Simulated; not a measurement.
# Ba2Sn: a trial structure relaxed, part 2 of 4

Where does Ba2Sn go from the start given, 2H molybdenite type (P6_3/mmc, No. 194)?

DFT PBE, scalar-relativistic, plane waves, PAW. Earlier steps stand in the parts before.

**3. A loose first relaxation**

input.yaml reads:

```yaml
crystal:
  lattice:
    - [4.2654601782, 0.0, 0.0]
    - [-2.1327300891, 3.6939968732, 0.0]
    - [0.0, 0.0, 16.5908909583]
  atoms:
    - { symbol: Ba, position: [0.3333333333, 0.6666666667, 0.6275] }
    - { symbol: Ba, position: [0.6666666667, 0.3333333333, 0.1275] }
    - { symbol: Ba, position: [0.3333333333, 0.6666666667, 0.8725] }
    - { symbol: Ba, position: [0.6666666667, 0.3333333333, 0.3725] }
    - { symbol: Sn, position: [0.3333333333, 0.6666666667, 0.25] }
    - { symbol: Sn, position: [0.6666666667, 0.3333333333, 0.75] }
basis:
  ecutwfc: 420
kpoints:
  mp_grid: { grid: [6, 6, 1] }
hamiltonian:
  xc: pbe
scf:
  occupations: { method: gaussian, width: 0.1 }
  lower_state_search: "off"
output:
  forces: true
  stress: true
  eigenvalues: true
relax:
  adjacent_minimum: "off"
  f_tol: 0.04
  max_steps: 70
  cell: { stress_tol: 0.4 }
```

Run with:

```sh
$ dft run input.yaml --threads 1 --pin off --max-ram 2560MiB --backend cpu --events-out ev --progress --plain --runs-dir out
```

The log of the run:

```text
Warning: RAYON_NUM_THREADS=1 ignored (pool sized by the plan → 1); use --threads N
Engine: dft, aarch64-unknown-linux-gnu
Pseudopotentials: kind: paw
Pseudopotential: Ba, paw, valence charge 10, recommended cutoff 420 eV (normal), Ba.paw
Pseudopotential: Sn, paw, valence charge 14, recommended cutoff 420 eV (normal), Sn.paw
Functional definition: PBE
  parameter kappa = 0.804
  parameter beta = 0.06672455060314922
  exchange = pbe_x(kappa = kappa, mu = beta*pi^2/3)
  correlation = pbe_c(beta = beta)
Crystal: 6 atoms, lattice volume = 261.416 Å³
Basis set: ecut = 420 eV, 5089 PW (Γ), exchange–correlation on 60×60×240 points (8 copies of the dense FFT grid, shifted against one another)
Bands: 41, of which v1, the nominal top of the filled ones, is band 34 counted from 1 (33 counted from 0)
Symmetry: 24 space group operations
Space group: P63/mmc (ITA 194), of the structure as read, at distance tolerance 6.4e-5 Å
k-points: 7 of 36
Non-local potential: Ba, projectors of the file, l = 0: 3, l = 1: 2, l = 2: 2, l = 3: 2
Non-local potential: Sn, projectors of the file, l = 0: 2, l = 1: 2, l = 2: 2, l = 3: 2
PAW form: soft (Blöchl's): semilocal exchange-correlation on the pseudo side does not see the compensation charge
PAW one-centre angular grid: Ba, 194 points (default); XC on 64 Gauss nodes
PAW one-centre angular grid: Sn, 590 points (default); XC on 64 Gauss nodes
Initial density: superposition of atomic densities (neutral atoms: chi_scale 0, normalization atom), corrected by the library's trained network
Initial wavefunctions: pseudopotential atomic-orbital guess
Functional: x = pbe(κ = 0.804, μ = 0.2195149727645171), c = pbe(β = 0.06672455060314922)
SCF iter   1: F=—  HF=-35846.659550 eV  |F-HF|=—  |Δ(HF+E_count)|=         —  Δρ=4.51e-3  dr2=6.08e-1  ethr=1.77e-3  ⟨swp⟩=13.7  Hψ=1628  notcnv=0
preconditioner: auto → Kerker (q_TF=auto, 2.180 Å⁻¹)  [metal: Δε(μ)=0.057 eV  Ē_g=9.967 eV  σ=0.100 eV  W_gap=0.31  n_scr=52 (ndim 8)  ℏωp=14.5 eV  f_vac=0.000  D(μ)=8.98/eV (n_scr^D=66)]
SCF iter   2: F=—  HF=-35846.613795 eV  |F-HF|=—  |Δ(HF+E_count)|=   4.58e-2  Δρ=2.46e-3  dr2=1.77e-1  ethr=8.93e-4  ⟨swp⟩=1.1  Hψ=345  notcnv=0  defer=2
SCF iter   3: F=—  HF=-35846.599729 eV  |F-HF|=—  |Δ(HF+E_count)|=   1.41e-2  Δρ=1.06e-3  dr2=5.39e-3  ethr=2.60e-4  ⟨swp⟩=2.0  Hψ=305  notcnv=0  defer=2
SCF iter   4: F=—  HF=-35846.599585 eV  |F-HF|=—  |Δ(HF+E_count)|=   1.44e-4  Δρ=5.20e-4  dr2=1.84e-3  ethr=7.93e-6  ⟨swp⟩=2.0  Hψ=491  notcnv=0  defer=2
SCF iter   5: F=—  HF=-35846.599635 eV  |F-HF|=—  |Δ(HF+E_count)|=   4.98e-5  Δρ=2.21e-4  dr2=3.66e-4  ethr=2.71e-6  ⟨swp⟩=1.7  Hψ=297  notcnv=0  defer=2
SCF iter   6: F=—  HF=-35846.599594 eV  |F-HF|=—  |Δ(HF+E_count)|=   4.02e-5  Δρ=4.47e-5  dr2=1.73e-5  ethr=5.38e-7  ⟨swp⟩=2.1  Hψ=488  notcnv=0  defer=2
SCF iter   7: F=—  HF=-35846.599397 eV  |F-HF|=—  |Δ(HF+E_count)|=   1.97e-4  Δρ=1.29e-5  dr2=1.10e-6  ethr=2.54e-8  ⟨swp⟩=3.0  Hψ=521  notcnv=0  defer=1
SCF iter   8: F=-35846.599398 eV  HF=-35846.599398 eV  |F-HF|=6.04e-10  |Δ(HF+E_count)|=   5.77e-8  Δρ=3.91e-6  dr2=6.20e-8  ethr=1.47e-10  ⟨swp⟩=8.0  Hψ=1443  notcnv=0
SCF 1 converged in 8 iterations: F = -35846.599398 eV  dr2 = 6.20e-8
relax step   1: F+E_penalty+E_count = -35846.59939750 eV  Δ(F+E_penalty+E_count) = +0.000e0 eV  max|allowed force component| = 1.428e0 eV/Å  Δτ_max = 0.0000 Å  P = +7.253 GPa  Ω = 261.416 Å³  (8 SCF iters, dr2 threshold 1.00e-7 eV, accepted)
Crystal: 6 atoms, lattice volume = 296.668 Å³
Basis set: ecut = 420 eV, 5847 PW (Γ), exchange–correlation on 60×60×240 points (8 copies of the dense FFT grid, shifted against one another)
Initial density: handed on by an earlier stage of this run
Initial wavefunctions: those handed on with the density
SCF iter   1: F=—  HF=-35848.281254 eV  |F-HF|=—  |Δ(HF+E_count)|=         —  Δρ=9.48e-3  dr2=2.95e0  ethr=3.10e-3  ⟨swp⟩=11.0  Hψ=1539  notcnv=0
preconditioner: auto → Resta (q_TF=auto, 2.134 Å⁻¹)  ε∞=8.9  [insulator: Δε(μ)=0.107 eV  Ē_g=3.060 eV  σ=0.100 eV  W_gap=0.53  n_scr=52 (ndim 8)  ℏωp=8.6 eV  f_vac=0.000  D(μ)=4.04/eV (n_scr^D=8)  ε∞_Penn≈8.9]
SCF iter   2: F=—  HF=-35847.953117 eV  |F-HF|=—  |Δ(HF+E_count)|=   3.28e-1  Δρ=3.52e-3  dr2=2.37e-1  ethr=3.10e-3  ⟨swp⟩=3.0  Hψ=403  notcnv=0  defer=8
preconditioner: auto → Kerker (q_TF=auto, 2.134 Å⁻¹)  [metal: Δε(μ)=0.060 eV  Ē_g=3.178 eV  σ=0.100 eV  W_gap=0.33  n_scr=52 (ndim 8)  ℏωp=8.6 eV  f_vac=0.000  D(μ)=9.03/eV (n_scr^D=66)]
SCF iter   3: F=—  HF=-35847.938219 eV  |F-HF|=—  |Δ(HF+E_count)|=   1.49e-2  Δρ=1.74e-3  dr2=3.83e-2  ethr=3.49e-4  ⟨swp⟩=2.1  Hψ=521  notcnv=0  defer=9
SCF iter   4: F=—  HF=-35847.942915 eV  |F-HF|=—  |Δ(HF+E_count)|=   4.70e-3  Δρ=1.70e-3  dr2=1.03e-1  ethr=5.63e-5  ⟨swp⟩=2.0  Hψ=436  notcnv=0  defer=9  recentre
SCF iter   5: F=—  HF=-35847.933902 eV  |F-HF|=—  |Δ(HF+E_count)|=   9.01e-3  Δρ=5.04e-4  dr2=2.87e-3  ethr=5.63e-5  ⟨swp⟩=2.1  Hψ=376  notcnv=0  defer=7
SCF iter   6: F=—  HF=-35847.933645 eV  |F-HF|=—  |Δ(HF+E_count)|=   2.57e-4  Δρ=1.50e-4  dr2=4.42e-4  ethr=4.22e-6  ⟨swp⟩=2.7  Hψ=380  notcnv=0  defer=5
SCF iter   7: F=—  HF=-35847.933397 eV  |F-HF|=—  |Δ(HF+E_count)|=   2.48e-4  Δρ=3.41e-5  dr2=2.89e-5  ethr=6.51e-7  ⟨swp⟩=2.3  Hψ=491  notcnv=0  defer=5
SCF iter   8: F=—  HF=-35847.933396 eV  |F-HF|=—  |Δ(HF+E_count)|=   1.09e-6  Δρ=1.99e-5  dr2=1.47e-5  ethr=4.24e-8  ⟨swp⟩=1.6  Hψ=370  notcnv=0  defer=5
SCF iter   9: F=—  HF=-35847.933395 eV  |F-HF|=—  |Δ(HF+E_count)|=   1.08e-6  Δρ=5.80e-6  dr2=8.27e-7  ethr=8.82e-10  ⟨swp⟩=11.7  Hψ=1795  notcnv=0
SCF iter  10: F=-35847.933395 eV  HF=-35847.933395 eV  |F-HF|=1.72e-9  |Δ(HF+E_count)|=   7.16e-8  Δρ=1.15e-6  dr2=6.41e-9  ethr=8.82e-10  ⟨swp⟩=4.9  Hψ=1041  notcnv=0
SCF 2 converged in 10 iterations: F = -35847.933395 eV  dr2 = 6.41e-9
relax step   2: F+E_penalty+E_count = -35847.93339516 eV  Δ(F+E_penalty+E_count) = -1.334e0 eV  max|allowed force component| = 1.912e-1 eV/Å  Δτ_max = 0.1485 Å  P = +1.618 GPa  Ω = 296.668 Å³  energy of the carried Pulay correction = -1.213e-3 eV  (10 SCF iters, dr2 threshold 6.00e-7 eV, accepted)
Crystal: 6 atoms, lattice volume = 328.009 Å³
Basis set: ecut = 420 eV, 6461 PW (Γ), exchange–correlation on 60×60×240 points (8 copies of the dense FFT grid, shifted against one another)
SCF iter   1: F=—  HF=-35848.407528 eV  |F-HF|=—  |Δ(HF+E_count)|=         —  Δρ=9.82e-3  dr2=3.91e0  ethr=3.10e-3  ⟨swp⟩=11.7  Hψ=1599  notcnv=0
preconditioner: auto → Kerker (q_TF=auto, 2.099 Å⁻¹)  [metal: Δε(μ)=0.091 eV  Ē_g=3.371 eV  σ=0.100 eV  W_gap=0.44  n_scr=52 (ndim 8)  ℏωp=8.2 eV  f_vac=0.000  D(μ)=8.09/eV (n_scr^D=54)]
SCF iter   2: F=—  HF=-35848.107178 eV  |F-HF|=—  |Δ(HF+E_count)|=   3.00e-1  Δρ=4.17e-3  dr2=7.40e-1  ethr=3.10e-3  ⟨swp⟩=1.6  Hψ=350  notcnv=0
SCF iter   3: F=—  HF=-35848.051051 eV  |F-HF|=—  |Δ(HF+E_count)|=   5.61e-2  Δρ=1.28e-3  dr2=1.21e-2  ethr=1.09e-3  ⟨swp⟩=3.0  Hψ=527  notcnv=0  defer=6
SCF iter   4: F=—  HF=-35848.051662 eV  |F-HF|=—  |Δ(HF+E_count)|=   6.10e-4  Δρ=3.95e-4  dr2=3.98e-3  ethr=1.79e-5  ⟨swp⟩=2.1  Hψ=429  notcnv=0  defer=6
SCF iter   5: F=—  HF=-35848.051547 eV  |F-HF|=—  |Δ(HF+E_count)|=   1.15e-4  Δρ=1.30e-4  dr2=4.95e-4  ethr=5.85e-6  ⟨swp⟩=1.9  Hψ=373  notcnv=0  defer=6
SCF iter   6: F=—  HF=-35848.051322 eV  |F-HF|=—  |Δ(HF+E_count)|=   2.25e-4  Δρ=3.76e-5  dr2=1.50e-5  ethr=7.28e-7  ⟨swp⟩=2.1  Hψ=448  notcnv=0  defer=5
SCF iter   7: F=—  HF=-35848.051326 eV  |F-HF|=—  |Δ(HF+E_count)|=   3.33e-6  Δρ=1.43e-5  dr2=3.42e-6  ethr=2.20e-8  ⟨swp⟩=2.0  Hψ=487  notcnv=0  defer=5
SCF iter   8: F=-35848.051326 eV  HF=-35848.051326 eV  |F-HF|=1.06e-7  |Δ(HF+E_count)|=   2.34e-7  Δρ=4.39e-6  dr2=1.99e-7  ethr=8.82e-10  ⟨swp⟩=10.7  Hψ=1911  notcnv=0
SCF 3 converged in 8 iterations: F = -35848.051326 eV  dr2 = 1.99e-7
relax step   3: F+E_penalty+E_count = -35848.05132595 eV  Δ(F+E_penalty+E_count) = -1.179e-1 eV  max|allowed force component| = 7.392e-2 eV/Å  Δτ_max = 0.0976 Å  P = +0.284 GPa  Ω = 328.009 Å³  energy of the carried Pulay correction = -2.171e-3 eV  (8 SCF iters, dr2 threshold 6.00e-7 eV, accepted)
[... from here on, the SCF cycles and remarks between the steps are left out ...]
relax step   4: F+E_penalty+E_count = -35848.06426923 eV  Δ(F+E_penalty+E_count) = -1.294e-2 eV  max|allowed force component| = 6.892e-3 eV/Å  Δτ_max = 0.0185 Å  P = +0.034 GPa  Ω = 331.007 Å³  energy of the carried Pulay correction = -2.257e-3 eV  (6 SCF iters, dr2 threshold 4.04e-7 eV, accepted)
relax step   5: F+E_penalty+E_count = -35848.07036518 eV  Δ(F+E_penalty+E_count) = -6.096e-3 eV  max|allowed force component| = 3.277e-2 eV/Å  Δτ_max = 0.0129 Å  P = -0.074 GPa  Ω = 332.299 Å³  energy of the carried Pulay correction = -2.294e-3 eV  (8 SCF iters, accepted)
relax step   6: F+E_penalty+E_count = -35848.07889739 eV  Δ(F+E_penalty+E_count) = -8.532e-3 eV  max|allowed force component| = 6.754e-2 eV/Å  Δτ_max = 0.0005 Å  P = -0.138 GPa  Ω = 334.544 Å³  energy of the carried Pulay correction = -2.358e-3 eV  (9 SCF iters, accepted)
relax step   7: F+E_penalty+E_count = -35848.12624009 eV  Δ(F+E_penalty+E_count) = -4.734e-2 eV  max|allowed force component| = 1.555e-1 eV/Å  Δτ_max = 0.0331 Å  P = -0.245 GPa  Ω = 341.265 Å³  energy of the carried Pulay correction = -2.546e-3 eV  (10 SCF iters, dr2 threshold 2.85e-7 eV, accepted)
relax step   8: F+E_penalty+E_count = -35848.22492011 eV  Δ(F+E_penalty+E_count) = -9.868e-2 eV  max|allowed force component| = 5.722e-2 eV/Å  Δτ_max = 0.0509 Å  P = -0.429 GPa  Ω = 346.611 Å³  energy of the carried Pulay correction = -2.693e-3 eV  (8 SCF iters, dr2 threshold 6.00e-7 eV, accepted)
relax step   9: F+E_penalty+E_count = -35848.18966633 eV  Δ(F+E_penalty+E_count) = +3.525e-2 eV  max|allowed force component| = 4.008e-1 eV/Å  Δτ_max = 0.0323 Å  P = +0.359 GPa  Ω = 332.704 Å³  energy of the carried Pulay correction = -2.305e-3 eV  (9 SCF iters, dr2 threshold 6.00e-7 eV, rejected (line search))
relax step  10: F+E_penalty+E_count = -35848.24460425 eV  Δ(F+E_penalty+E_count) = -1.968e-2 eV  max|allowed force component| = 1.180e-2 eV/Å  Δτ_max = 0.0230 Å  P = +0.014 GPa  Ω = 334.609 Å³  energy of the carried Pulay correction = -2.360e-3 eV  (11 SCF iters, accepted)
relax step  11: F+E_penalty+E_count = -35848.25214849 eV  Δ(F+E_penalty+E_count) = -7.544e-3 eV  max|allowed force component| = 3.828e-2 eV/Å  Δτ_max = 0.0280 Å  P = +0.020 GPa  Ω = 329.859 Å³  energy of the carried Pulay correction = -2.224e-3 eV  (8 SCF iters, accepted)
Basis set: ecut = 420 eV, 6511 PW (Γ), exchange–correlation on 72×72×200 points (8 copies of the dense FFT grid, shifted against one another)
Initial wavefunctions: pseudopotential atomic-orbital guess (no wavefunctions were taken with the density)
iter 1 solved again at ethr=1.84e-6 eV; its pass at ethr=3.10e-3 eV (dr2=1.25e-3 eV) is discarded
SCF iter   1: F=—  HF=-35848.295715 eV  |F-HF|=—  |Δ(HF+E_count)|=         —  Δρ=4.44e-4  dr2=1.48e-4  ethr=1.84e-6  ⟨swp⟩=3.0  Hψ=2278  notcnv=0
preconditioner: auto → Resta (q_TF=auto, 2.097 Å⁻¹)  ε∞=7.7  [insulator: Δε(μ)=0.120 eV  Ē_g=3.161 eV  σ=0.100 eV  W_gap=0.60  n_scr=50 (ndim 8)  ℏωp=8.2 eV  f_vac=0.000  D(μ)=5.23/eV (n_scr^D=36)  ε∞_Penn≈7.7]
SCF iter   2: F=—  HF=-35848.295862 eV  |F-HF|=—  |Δ(HF+E_count)|=   1.47e-4  Δρ=2.22e-4  dr2=2.96e-5  ethr=2.17e-7  ⟨swp⟩=2.0  Hψ=496  notcnv=0
SCF iter   3: F=—  HF=-35848.295954 eV  |F-HF|=—  |Δ(HF+E_count)|=   9.21e-5  Δρ=4.95e-5  dr2=2.14e-6  ethr=4.35e-8  ⟨swp⟩=2.0  Hψ=470  notcnv=0
SCF iter   4: F=—  HF=-35848.295828 eV  |F-HF|=—  |Δ(HF+E_count)|=   1.26e-4  Δρ=5.16e-6  dr2=5.82e-8  ethr=3.15e-9  ⟨swp⟩=2.0  Hψ=430  notcnv=0
SCF iter   5: F=—  HF=-35848.295828 eV  |F-HF|=—  |Δ(HF+E_count)|=   5.47e-8  Δρ=1.51e-6  dr2=1.04e-8  ethr=8.56e-11  ⟨swp⟩=2.3  Hψ=499  notcnv=0
SCF iter   6: F=-35848.295828 eV  HF=-35848.295828 eV  |F-HF|=2.18e-10  |Δ(HF+E_count)|=   3.00e-9  Δρ=3.02e-7  dr2=5.73e-10  ethr=5.65e-12  ⟨swp⟩=7.9  Hψ=1248  notcnv=0
SCF 12 converged in 6 iterations: F = -35848.295828 eV  dr2 = 5.73e-10
relax step  12: F+E_penalty+E_count = -35848.29582758 eV  Δ(F+E_penalty+E_count) = -4.368e-2 eV  max|allowed force component| = 3.712e-2 eV/Å  Δτ_max = 0.0000 Å  P = +0.252 GPa  Ω = 329.859 Å³  stress off target by 3.48e-1 GPa  SCF on the basis re-selected at this cell (its energy is not comparable with the rows above)  (6 SCF iters)
basis re-selected at this cell: Δ(F+E_penalty+E_count) = -4.368e-2 eV, ΔP = +0.232 GPa vs the last step (what re-selecting the basis moved, of the pressure what is left beyond the Pulay correction that the steps carried, after the strain that the cell walked since its last selection, with what the two solves' SCF thresholds leave and, on support functions, any second-order correction that the steps lacked; it is no measure of the basis error at this ecutwfc). The dense FFT grid was sized anew with the basis: this SCF ran on 36×36×100 points, the steps before it on 30×30×120, so part of this shift can come from that change (see relax.cell in the input reference). This SCF's stress stands 3.48e-1 GPa from its target on what of the cell is left free (relax.cell.stress_tol is 4.00e-1 GPa) and its largest allowed force component is 3.71e-2 eV/Å (relax.f_tol is 4.00e-2 eV/Å): within both
SCF converged after 6 iterations
Free energy (F): -35848.295828 eV
Harris-Foulkes:  -35848.295828 eV  (|F-HF|=2.18e-10)
Internal energy: -35848.269637 eV  (E = F + TS)
E sigma→0 (E₀):  -35848.282733 eV
Entropy (-TS):   -0.026190 eV (-4.365 meV/atom)
Fermi energy:    5.695818 eV
--- Per-component energies (eV) ---
  E_band       = -607.274731
  E_kinetic    = 1044.405955
  E_local      = -4875.271135  (includes V_loc(G=0)·N_el)
  E_nonlocal   = 163.886468
  E_hartree    = 2322.688547
  E_xc         = -1433.508187
  E_vxc        = -729.739867  (∫ρ·V_xc dr)
  E_paw        = -29177.201646  (= ΣΔE_a)
  E_vpaw       = -855.932809  (= ΣTr[D̂ρ^β])
  E_aug_tail   = -0.000009  (compensation charges beyond the density's cutoff)
  E_ewald      = -3893.269631
  E_smearing   = -0.026190  (= −TS)
  E_closure    = -0.000000  (closes the sum)
  Σ components = -35848.295828   (vs F -35848.295828, Δ=0.00e0)
--- Forces (eV/Å), atoms counted from 1 ---
  atom   1  Ba     0.00000000     0.00000000    -0.03711994
  atom   2  Ba    -0.00000000    -0.00000000    -0.03711994
  atom   3  Ba     0.00000000     0.00000000     0.03711994
  atom   4  Ba     0.00000000    -0.00000000     0.03711994
  atom   5  Sn    -0.00000000    -0.00000000    -0.00000000
  atom   6  Sn     0.00000000     0.00000000     0.00000000
  max |Σ_I F_I| component: 1.50e-17 eV/Å
--- Stress (GPa, compression-positive) ---
        0.347769      -0.000000      -0.000000
       -0.000000       0.347769      -0.000000
       -0.000000      -0.000000       0.061601
  P = ⅓ Tr σ = 0.2524 GPa (2.524 kbar)
--- Band table (eV; the first three rows and the last of 7) ---
  k-point 0: bands = ["-22.8016", "-22.7911", "-22.7455", "-22.7348", "-14.5644", "-14.5644", "-14.5644", "-14.5644", "-14.5547", "-14.5546", "-14.5283", "-14.5283", "-14.5283", "-14.5283", "-8.4534", "-8.3353", "-7.9474", "-7.9474", "-7.9212", "-7.9212", "-7.8814", "-7.8720", "-7.8720", "-7.8451", "-7.8451", "-7.7411", "-0.6054", "-0.5189", "3.5878", "4.3047", "4.9395", "5.5132", "5.5132", "5.6440", "5.6440", "6.3565", "6.8659", "7.1712", "7.3081", "7.3081", "7.6492"]
  k-point 1: bands = ["-22.7996", "-22.7904", "-22.7437", "-22.7343", "-14.5646", "-14.5646", "-14.5641", "-14.5641", "-14.5543", "-14.5542", "-14.5279", "-14.5278", "-14.5275", "-14.5275", "-8.4362", "-8.3359", "-7.9826", "-7.9623", "-7.9585", "-7.9280", "-7.9050", "-7.8918", "-7.8799", "-7.8518", "-7.8486", "-7.7414", "-0.5053", "-0.4453", "3.8660", "4.5340", "4.5366", "5.2534", "5.5516", "5.6332", "5.8107", "6.3835", "6.4938", "7.1082", "7.2541", "7.3374", "7.5205"]
  k-point 2: bands = ["-22.7953", "-22.7892", "-22.7398", "-22.7336", "-14.5651", "-14.5651", "-14.5633", "-14.5633", "-14.5535", "-14.5535", "-14.5269", "-14.5269", "-14.5258", "-14.5258", "-8.3979", "-8.3386", "-8.0565", "-8.0390", "-7.9798", "-7.9667", "-7.9437", "-7.9424", "-7.8949", "-7.8562", "-7.8278", "-7.7500", "-0.3201", "-0.3049", "4.2478", "4.5180", "4.7293", "4.9517", "5.5390", "5.5902", "5.7818", "6.0222", "6.5304", "6.7829", "7.2662", "7.4025", "7.5981"]
  k-point 6: bands = ["-22.7902", "-22.7902", "-22.7350", "-22.7350", "-14.5661", "-14.5660", "-14.5622", "-14.5622", "-14.5528", "-14.5528", "-14.5254", "-14.5254", "-14.5254", "-14.5254", "-8.3527", "-8.3527", "-8.0577", "-8.0577", "-8.0480", "-7.9983", "-7.9610", "-7.9610", "-7.9499", "-7.8982", "-7.7799", "-7.7799", "-0.1971", "-0.1971", "4.5885", "4.6766", "5.0356", "5.0356", "5.2233", "5.2233", "5.9999", "6.1241", "6.5109", "6.5109", "6.9871", "6.9871", "7.7237"]
--- Relaxed structure (11 steps of the walk, 10 accepted, 1 SCFs on fresh bases) ---
  F+E_penalty+E_count = -35848.29582758 eV   max|allowed force component| = 3.712e-2 eV/Å   (the final SCF, on the basis selected at the relaxed cell)
  cell:  # Å, volume = 329.8595 Å³
    - [5.068580517292048, -8.950987290028858e-33, 0.0]
    - [-2.534290258646024, 4.389519489101785, 5.598824738386201e-18]
    - [-2.6652106977830696e-33, 2.5146066420281733e-17, 14.826055958795948]
  atoms:
    - { symbol: Ba, position: [0.3333333333333333, 0.6666666666666666, 0.6244919018477504] }
    - { symbol: Ba, position: [0.6666666666666666, 0.3333333333333333, 0.12449190184775055] }
    - { symbol: Ba, position: [0.3333333333333333, 0.6666666666666666, 0.8755080981522495] }
    - { symbol: Ba, position: [0.6666666666666666, 0.3333333333333333, 0.37550809815224945] }
    - { symbol: Sn, position: [0.3333333333333333, 0.6666666666666666, 0.24999999999999997] }
    - { symbol: Sn, position: [0.6666666666666666, 0.3333333333333333, 0.7499999999999999] }
```

It took 80 s on 1 thread of Arm Neoverse V1, shared host; peak memory 0.54 GiB.

Step by step:

| step | energy from step 1 (eV/cell) | largest force component (eV/Å) | pressure (GPa) | volume (Å³) |
| --- | --- | --- | --- | --- |
| 1 | 0.0000 | 1.4275 | 7.25 | 261.42 |
| 2 | -1.3340 | 0.1912 | 1.62 | 296.67 |
| 3 | -1.4519 | 0.0739 | 0.28 | 328.01 |
| 4 | -1.4649 | 0.0069 | 0.03 | 331.01 |
| 5 | -1.4710 | 0.0328 | -0.07 | 332.30 |
| 6 | -1.4795 | 0.0675 | -0.14 | 334.54 |
| 7 | -1.5268 | 0.1555 | -0.25 | 341.27 |
| 8 | -1.6255 | 0.0572 | -0.43 | 346.61 |
| 9 | -1.5903 | 0.4008 | 0.36 | 332.70 |
| 10 | -1.6452 | 0.0118 | 0.01 | 334.61 |
| 11 | -1.6528 | 0.0383 | 0.02 | 329.86 |
| 12 | -1.6964 | 0.0371 | 0.25 | 329.86 |

Step 1 is the start. Step 12 repeats the geometry before it on a plane-wave basis chosen anew for that cell, so its energy need not be comparable with the rows above. Step 9 was tried and not accepted.

|  | before | after | change |
| --- | --- | --- | --- |
| a (Å) | 4.265 | 5.069 | +18.8 % |
| b (Å) | 4.265 | 5.069 | +18.8 % |
| c (Å) | 16.591 | 14.826 | -10.6 % |
| volume (Å³/atom) | 43.57 | 54.98 | +26.2 % |
| shortest distance (Å) | 3.193 | 3.468 | +8.6 % |
| space group (0.01 Å) | P6_3/mmc | P6_3/mmc | same |

The run keeps the 24 symmetry operations of the start, so it could not have lowered the symmetry.

(Continued in part 3 of 4.)
